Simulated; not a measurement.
# Si24H16C4 slab: levels of theory, part 2 of 2

The task, for Si24H16C4 slab: compare levels of theory; the runs are relaxing the atoms and single point.

DFT PBE, scalar-relativistic, plane waves, PAW, and further levels as typed in the inputs. The steps go on from the part before.

**3. Single point: LDA**

It takes the final geometry of step 2.

The input, input.yaml:

```yaml
crystal:
  lattice:
    - [7.6805938572, 0.0, 0.0]
    - [0.0, 7.6805938572, 0.0]
    - [0.0, 0.0, 22.80875]
  atoms:
    - { symbol: Si, position: [0.0962262931, 0.0007349736, 0.6600207724] }
    - { symbol: Si, position: [0.0962262931, 0.5007349736, 0.6600207724] }
    - { symbol: Si, position: [0.4037737069, -0.0007349736, 0.6600207724] }
    - { symbol: Si, position: [0.4037737069, 0.4992650264, 0.6600207724] }
    - { symbol: Si, position: [0.0078481798, 0.2502160859, 0.609237086] }
    - { symbol: Si, position: [0.0078481798, 0.7502160859, 0.609237086] }
    - { symbol: Si, position: [0.4921518202, 0.2497839141, 0.609237086] }
    - { symbol: Si, position: [0.4921518202, 0.7497839141, 0.609237086] }
    - { symbol: Si, position: [0.25, 0.25, 0.5448058777] }
    - { symbol: Si, position: [0.25, 0.75, 0.5448058777] }
    - { symbol: Si, position: [0.75, 0.25, 0.552406404] }
    - { symbol: Si, position: [0.75, 0.75, 0.552406404] }
    - { symbol: Si, position: [0.25, 0.0, 0.4859425207] }
    - { symbol: Si, position: [0.25, 0.5, 0.4859425207] }
    - { symbol: Si, position: [0.75, 0.0, 0.490951421] }
    - { symbol: Si, position: [0.75, 0.5, 0.490951421] }
    - { symbol: Si, position: [-0.0028972121, -5.97459e-05, 0.42833049] }
    - { symbol: Si, position: [-0.0028972121, 0.4999402541, 0.42833049] }
    - { symbol: Si, position: [0.5028972121, 5.97459e-05, 0.42833049] }
    - { symbol: Si, position: [0.5028972121, 0.5000597459, 0.42833049] }
    - { symbol: Si, position: [0.0, 0.25, 0.3691565737] }
    - { symbol: Si, position: [0.0, 0.75, 0.3691565737] }
    - { symbol: Si, position: [0.5, 0.25, 0.3691565737] }
    - { symbol: Si, position: [0.5, 0.75, 0.3691565737] }
    - { symbol: H, position: [-0.1510299882, 0.25, 0.3288211761] }
    - { symbol: H, position: [0.1510299882, 0.25, 0.3288211761] }
    - { symbol: H, position: [-0.1510299882, 0.75, 0.3288211761] }
    - { symbol: H, position: [0.1510299882, 0.75, 0.3288211761] }
    - { symbol: H, position: [0.3489700118, 0.25, 0.3288211761] }
    - { symbol: H, position: [0.6510299882, 0.25, 0.3288211761] }
    - { symbol: H, position: [0.3489700118, 0.75, 0.3288211761] }
    - { symbol: H, position: [0.6510299882, 0.75, 0.3288211761] }
    - { symbol: C, position: [0.149546632, 0.0144273948, 0.7436700363] }
    - { symbol: C, position: [0.350453368, -0.0144273948, 0.7436700363] }
    - { symbol: H, position: [0.1160623018, 0.1459383281, 0.7587415658] }
    - { symbol: H, position: [0.0787103438, -0.077299753, 0.7718711589] }
    - { symbol: H, position: [0.4212896562, 0.077299753, 0.7718711589] }
    - { symbol: H, position: [0.3839376982, -0.1459383281, 0.7587415658] }
    - { symbol: C, position: [0.149546632, 0.5144273948, 0.7436700363] }
    - { symbol: C, position: [0.350453368, 0.4855726052, 0.7436700363] }
    - { symbol: H, position: [0.1160623018, 0.6459383281, 0.7587415658] }
    - { symbol: H, position: [0.0787103438, 0.422700247, 0.7718711589] }
    - { symbol: H, position: [0.4212896562, 0.577299753, 0.7718711589] }
    - { symbol: H, position: [0.3839376982, 0.3540616719, 0.7587415658] }
scf:
  occupations: { method: gaussian, width: 0.05 }
output:
  forces: true
hamiltonian:
  xc: lda
kpoints:
  mp_grid: { grid: [3, 3, 1] }
efield:
  axis: 3
  dipole_correction: true
```

Run with:

```console
dft run input.yaml --threads 8 --pin off --max-ram 12288MiB --backend cpu --events-out ev --progress --plain --runs-dir out
```

The log of the run (excerpt; [...] marks lines left out):

```text
Warning: RAYON_NUM_THREADS=8 ignored (pool sized by the plan → 8); use --threads N
[...]
Pseudopotentials: kind: paw
Pseudopotential: Si, paw, valence charge 4, recommended cutoff 420 eV (normal), Si.paw
Pseudopotential: H, paw, valence charge 1, recommended cutoff 420 eV (normal), H.paw
Pseudopotential: C, paw, valence charge 4, recommended cutoff 420 eV (normal), C.paw
Functional definition: SPW92
[...]
Crystal: 44 atoms, lattice volume = 1345.523 Å³
Basis set: ecut = 420 eV, 26273 PW (Γ)
Bands: 108, of which v1, the nominal top of the filled ones, is band 64 counted from 1 (63 counted from 0)
Symmetry: 4 space group operations
Space group: P2 (ITA 3), of the structure as read, at distance tolerance 1.1e-4 Å
k-points: 5 of 9
[...]
SCF converged after 9 iterations
Free energy (F): -15825.000657 eV
[...]
E sigma→0 (E₀):  -15825.000657 eV
Fermi energy:    0.043671 eV
Dipole field:    D = 0.037952 V/Å  (p = 0.282205 e·Å, saw-weighted, corrected)
Work function:   Φ+ = 3.7276 eV   Φ− = 4.5932 eV
Levels:          The Fermi level and band energies are counted from a zero that moves with the ramp; work functions are not
[...]
--- Forces (eV/Å), atoms counted from 1 ---
  atom   1  Si     0.13152257     0.01290917     0.08376989
  atom   2  Si     0.13152257     0.01290917     0.08376989
  atom   3  Si    -0.13152257    -0.01290917     0.08376989
  atom   4  Si    -0.13152257    -0.01290917     0.08376989
  atom   5  Si     0.08884911    -0.00475942    -0.04043175
  atom   6  Si     0.08884911    -0.00475942    -0.04043175
  atom   7  Si    -0.08884911     0.00475942    -0.04043175
  atom   8  Si    -0.08884911     0.00475942    -0.04043175
[...]
--- Band table (eV; the first three rows and the last of 5) ---
[...]
```

Run time: 17 s. Hardware: 8 threads of Arm Neoverse V1, shared host; peak memory 3.1 GiB.

**4. Single point: PBE+D3(BJ)**

It takes the final geometry of step 2.

input.yaml, as its differences from that of step 3:

```diff
@@ -55,3 +55,4 @@
 hamiltonian:
-  xc: lda
+  xc: pbe
+  dispersion: d3bj
 kpoints:
```

Run with:

```console
dft run input.yaml --threads 8 --pin off --max-ram 12288MiB --backend cpu --events-out ev --progress --plain --runs-dir out
```

The log of the run (excerpt; [...] marks lines left out):

```text
Warning: RAYON_NUM_THREADS=8 ignored (pool sized by the plan → 8); use --threads N
[...]
[... 5 set-up lines as earlier in the session ...]
[...]
Crystal: 44 atoms, lattice volume = 1345.523 Å³
Basis set: ecut = 420 eV, 26273 PW (Γ), exchange–correlation on 108×108×320 points (8 copies of the dense FFT grid, shifted against one another)
Bands: 108, of which v1, the nominal top of the filled ones, is band 64 counted from 1 (63 counted from 0)
[... 2 set-up lines as earlier in the session ...]
k-points: 5 of 9
[...]
SCF converged after 9 iterations
Free energy (F): -16521.031740 eV
[...]
E sigma→0 (E₀):  -16521.031740 eV
Fermi energy:    0.236008 eV
Dipole field:    D = 0.038551 V/Å  (p = 0.286662 e·Å, saw-weighted, corrected)
Work function:   Φ+ = 3.5473 eV   Φ− = 4.4266 eV
Levels:          The Fermi level and band energies are counted from a zero that moves with the ramp; work functions are not
[...]
--- Forces (eV/Å), atoms counted from 1 ---
  atom   1  Si     0.01362224     0.00017998    -0.05652092
  atom   2  Si     0.01362224     0.00017998    -0.05652092
  atom   3  Si    -0.01362224    -0.00017998    -0.05652092
  atom   4  Si    -0.01362224    -0.00017998    -0.05652092
  atom   5  Si     0.01824953    -0.00028275    -0.03559875
  atom   6  Si     0.01824953    -0.00028275    -0.03559875
  atom   7  Si    -0.01824953     0.00028275    -0.03559875
  atom   8  Si    -0.01824953     0.00028275    -0.03559875
[...]
--- Band table (eV; the first three rows and the last of 5) ---
[...]
```

Run time: 16 s. Hardware: 8 threads of Arm Neoverse V1, shared host; peak memory 3.2 GiB.

**5. Single point: RPBE**

It takes the final geometry of step 2.

input.yaml, as its differences from that of step 4:

```diff
@@ -55,4 +55,3 @@
 hamiltonian:
-  xc: pbe
-  dispersion: d3bj
+  xc: rpbe
 kpoints:
```

Run with:

```console
dft run input.yaml --threads 8 --pin off --max-ram 12288MiB --backend cpu --events-out ev --progress --plain --runs-dir out
```

The log of the run (excerpt; [...] marks lines left out):

```text
[...]
SCF converged after 9 iterations
Free energy (F): -16595.813472 eV
[...]
E sigma→0 (E₀):  -16595.813472 eV
Fermi energy:    0.326489 eV
Dipole field:    D = 0.038480 V/Å  (p = 0.286133 e·Å, saw-weighted, corrected)
Work function:   Φ+ = 3.4718 eV   Φ− = 4.3495 eV
Levels:          The Fermi level and band energies are counted from a zero that moves with the ramp; work functions are not
[...]
--- Forces (eV/Å), atoms counted from 1 ---
  atom   1  Si    -0.04987476    -0.00266086    -0.04242146
  atom   2  Si    -0.04987476    -0.00266086    -0.04242146
  atom   3  Si     0.04987476     0.00266086    -0.04242146
  atom   4  Si     0.04987476     0.00266086    -0.04242146
  atom   5  Si    -0.03088649     0.00206904     0.01620528
  atom   6  Si    -0.03088649     0.00206904     0.01620528
  atom   7  Si     0.03088649    -0.00206904     0.01620528
  atom   8  Si     0.03088649    -0.00206904     0.01620528
[...]
--- Band table (eV; the first three rows and the last of 5) ---
[...]
```

Wall time 17 s (8 threads of Arm Neoverse V1, shared host); peak memory 3.2 GiB.

**6. Single point: r2SCAN**

It takes the final geometry of step 2.

input.yaml, as its differences from that of step 5:

```diff
@@ -55,3 +55,3 @@
 hamiltonian:
-  xc: rpbe
+  xc: r2scan
 kpoints:
```

Run with:

```console
dft run input.yaml --threads 8 --pin off --max-ram 12288MiB --backend cpu --events-out ev --progress --plain --runs-dir out
```

The log of the run (excerpt; [...] marks lines left out):

```text
Warning: RAYON_NUM_THREADS=8 ignored (pool sized by the plan → 8); use --threads N
[...]
[... 1 set-up line as earlier in the session ...]
Pseudopotential: Si, paw, valence charge 4, recommended cutoff 500 eV (meta_gga), Si.paw
Pseudopotential: H, paw, valence charge 1, recommended cutoff 500 eV (meta_gga), H.paw
Pseudopotential: C, paw, valence charge 4, recommended cutoff 500 eV (meta_gga), C.paw
Functional definition: r2SCAN
[...]
Crystal: 44 atoms, lattice volume = 1345.523 Å³
Basis set: ecut = 500 eV, 34111 PW (Γ), exchange–correlation on 240×240×720 points (64 copies of the dense FFT grid, shifted against one another)
Bands: 108, of which v1, the nominal top of the filled ones, is band 64 counted from 1 (63 counted from 0)
[... 2 set-up lines as earlier in the session ...]
k-points: 5 of 9
[...]
SCF converged after 9 iterations
Free energy (F): -16595.927568 eV
[...]
E sigma→0 (E₀):  -16595.927568 eV
Fermi energy:    0.207058 eV
Dipole field:    D = 0.039401 V/Å  (p = 0.292977 e·Å, saw-weighted, corrected)
Work function:   Φ+ = 3.5775 eV   Φ− = 4.4762 eV
Levels:          The Fermi level and band energies are counted from a zero that moves with the ramp; work functions are not
[...]
--- Forces (eV/Å), atoms counted from 1 ---
  atom   1  Si     0.07132226     0.00592552     0.06567212
  atom   2  Si     0.07132226     0.00592552     0.06567212
  atom   3  Si    -0.07132226    -0.00592552     0.06567212
  atom   4  Si    -0.07132226    -0.00592552     0.06567212
  atom   5  Si     0.05082228    -0.00320019    -0.00594454
  atom   6  Si     0.05082228    -0.00320019    -0.00594454
  atom   7  Si    -0.05082228     0.00320019    -0.00594454
  atom   8  Si    -0.05082228     0.00320019    -0.00594454
[...]
--- Band table (eV; the first three rows and the last of 5) ---
[...]
```

Wall time 35 s (8 threads of Arm Neoverse V1, shared host); peak memory 5.9 GiB.

**7. Single point: r2SCAN+rVV10**

It takes the final geometry of step 2.

input.yaml, as its differences from that of step 6:

```diff
@@ -56,2 +56,3 @@
   xc: r2scan
+  dispersion: rvv10
 kpoints:
```

Run with:

```console
dft run input.yaml --threads 8 --pin off --max-ram 12288MiB --backend cpu --events-out ev --progress --plain --runs-dir out
```

The log of the run (excerpt; [...] marks lines left out):

```text
[...]
SCF converged after 9 iterations
Free energy (F): -16582.577382 eV
[...]
E sigma→0 (E₀):  -16582.577382 eV
Fermi energy:    0.193402 eV
Dipole field:    D = 0.039448 V/Å  (p = 0.293328 e·Å, saw-weighted, corrected)
Work function:   Φ+ = 3.5940 eV   Φ− = 4.4938 eV
Levels:          The Fermi level and band energies are counted from a zero that moves with the ramp; work functions are not
[...]
--- Forces (eV/Å), atoms counted from 1 ---
  atom   1  Si     0.05634230     0.00415716     0.06003340
  atom   2  Si     0.05634230     0.00415716     0.06003340
  atom   3  Si    -0.05634230    -0.00415716     0.06003340
  atom   4  Si    -0.05634230    -0.00415716     0.06003340
  atom   5  Si     0.04033956    -0.00331337    -0.01216068
  atom   6  Si     0.04033956    -0.00331337    -0.01216068
  atom   7  Si    -0.04033956     0.00331337    -0.01216068
  atom   8  Si    -0.04033956     0.00331337    -0.01216068
[...]
--- Band table (eV; the first three rows and the last of 5) ---
[...]
```

Wall time 57 s (8 threads of Arm Neoverse V1, shared host); peak memory 6.6 GiB.

**8. Single point: HSE06**

It takes the final geometry of step 2.

input.yaml, as its differences from that of step 7:

```diff
@@ -55,4 +55,3 @@
 hamiltonian:
-  xc: r2scan
-  dispersion: rvv10
+  xc: hse06
 kpoints:
```

Run with:

```console
dft run input.yaml --threads 8 --pin off --max-ram 12288MiB --backend cpu --events-out ev --progress --plain --runs-dir out
```

The log of the run (excerpt; [...] marks lines left out):

```text
Warning: RAYON_NUM_THREADS=8 ignored (pool sized by the plan → 8); use --threads N
[...]
[... 4 set-up lines as earlier in the session ...]
Functional definition: HSE06
[...]
Crystal: 44 atoms, lattice volume = 1345.523 Å³
Basis set: ecut = 420 eV, 26273 PW (Γ), exchange–correlation on 108×108×320 points (8 copies of the dense FFT grid, shifted against one another)
Bands: 108, of which v1, the nominal top of the filled ones, is band 64 counted from 1 (63 counted from 0)
[... 2 set-up lines as earlier in the session ...]
k-points: 5 of 9
[...]
Frozen-core exchange: fock
[...]
E sigma→0 (E₀):  -16526.325257 eV
Fermi energy:    0.139637 eV
Dipole field:    D = 0.038225 V/Å  (p = 0.284231 e·Å, saw-weighted, corrected)
Work function:   Φ+ = 3.6566 eV   Φ− = 4.5285 eV
Levels:          The Fermi level and band energies are counted from a zero that moves with the ramp; work functions are not
[...]
--- Forces (eV/Å), atoms counted from 1 ---
  atom   1  Si     0.14861449     0.01197833     0.09711039
  atom   2  Si     0.14861449     0.01197833     0.09711039
  atom   3  Si    -0.14861449    -0.01197833     0.09711039
  atom   4  Si    -0.14861449    -0.01197833     0.09711039
  atom   5  Si     0.07442960    -0.00180233    -0.02503251
  atom   6  Si     0.07442960    -0.00180233    -0.02503251
  atom   7  Si    -0.07442960     0.00180233    -0.02503251
  atom   8  Si    -0.07442960     0.00180233    -0.02503251
[...]
--- Band table (eV; the first three rows and the last of 5) ---
[...]
  guard bands above this table: 43 of the run's 108 bands. The solve was not asked for them (output.publish_guard_bands: true or output.eigenvalues: true publishes all)
```

Wall time 6 min (8 threads of Arm Neoverse V1, shared host); peak memory 6.3 GiB.

**9. The runs side by side**

What follows sums up all 2 parts.

| step | level | energy (eV) | gap on the mesh (eV) | time |
| --- | --- | --- | --- | --- |
| 2 | PBE | -16514.210 | 1.33 | 2.9 min |
| 3 | LDA | -15825.001 | 1.23 | 17 s |
| 4 | PBE+D3(BJ) | -16521.032 | 1.33 | 16 s |
| 5 | RPBE | -16595.813 | 1.39 | 17 s |
| 6 | r2SCAN | -16595.928 | 1.56 | 35 s |
| 7 | r2SCAN+rVV10 | -16582.577 | 1.54 | 57 s |
| 8 | HSE06 | -16526.325 | 1.97 | 6 min |

Totals of different systems or levels have different zeros; only balanced differences at one level mean anything.

**Reading.** The gap on the mesh runs from 1.23 eV with LDA to 1.97 eV with HSE06.
